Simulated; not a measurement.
Run this with the DFT code, driven from Python and show what comes out.

`bde_c3h5fse.py`:
```python
"""Cost of removing each kind of hydrogen from C3H5FSe, fragments frozen."""

import dft


def single_point(molecule, charge=0, unpaired=0):
    calc = molecule.calculation().basis(gaussian="def2-TZVP").functional("r2SCAN")
    if charge:
        calc = calc.charge(charge)
    if unpaired:
        calc = calc.spin("collinear", total=unpaired)
    return calc.run().report["free_energy_ev"]

def without(molecule, index):
    rest = dft.Crystal.molecule()
    for i, site in enumerate(molecule.cartesian_sites):
        if i != index:
            rest = rest.atom(site.symbol, site.position_ang)
    return rest

molecule = (
    dft.Crystal.molecule()
    .atom("C", [-1.7321, 0.5529, -0.2689])
    .atom("C", [-1.0458, -0.5553, 0.0054])
    .atom("Se", [0.4925, -1.0394, -1.0423])
    .atom("C", [1.6813, -0.0761, 0.1606])
    .atom("F", [2.9833, -0.2068, -0.2821])
    .atom("H", [-1.4316, 1.2006, -1.0861])
    .atom("H", [-2.5994, 0.8178, 0.3268])
    .atom("H", [-1.3541, -1.1968, 0.8246])
    .atom("H", [1.599, -0.4959, 1.1846])
    .atom("H", [1.4069, 0.9991, 0.1774])
)

whole = single_point(molecule, 0)
hydrogen = single_point(dft.Crystal.molecule().atom("H", (0, 0, 0)), 0, 1)
print(f"E(molecule) = {whole:.5f} eV, E(H) = {hydrogen:.5f} eV")
for index in [6, 7, 9]:
    radical = single_point(without(molecule, index), 0, 1)
    print(f"H{index}: homolysis {23.060548 * (radical + hydrogen - whole):.1f} kcal/mol")
```

```console
$ python bde_c3h5fse.py
E(molecule) = -71256.71595 eV, E(H) = -13.60370 eV
H6: homolysis 113.0 kcal/mol
H7: homolysis 107.0 kcal/mol
H9: homolysis 100.1 kcal/mol
```

Caveats:
- These settings explore the input space; basis and method may be short of convergence.
- The geometry is a force-field or estimated start, not a minimum of this method, and the basis set is short of its limit. All parts are taken at fixed geometry, without zero-point energy.
- The spin-orbit lowering of heavy atoms is left out.
- Hardware and time: 90 s on 1 thread of Arm Neoverse V1, on a shared host, peak memory 0.39 GiB.
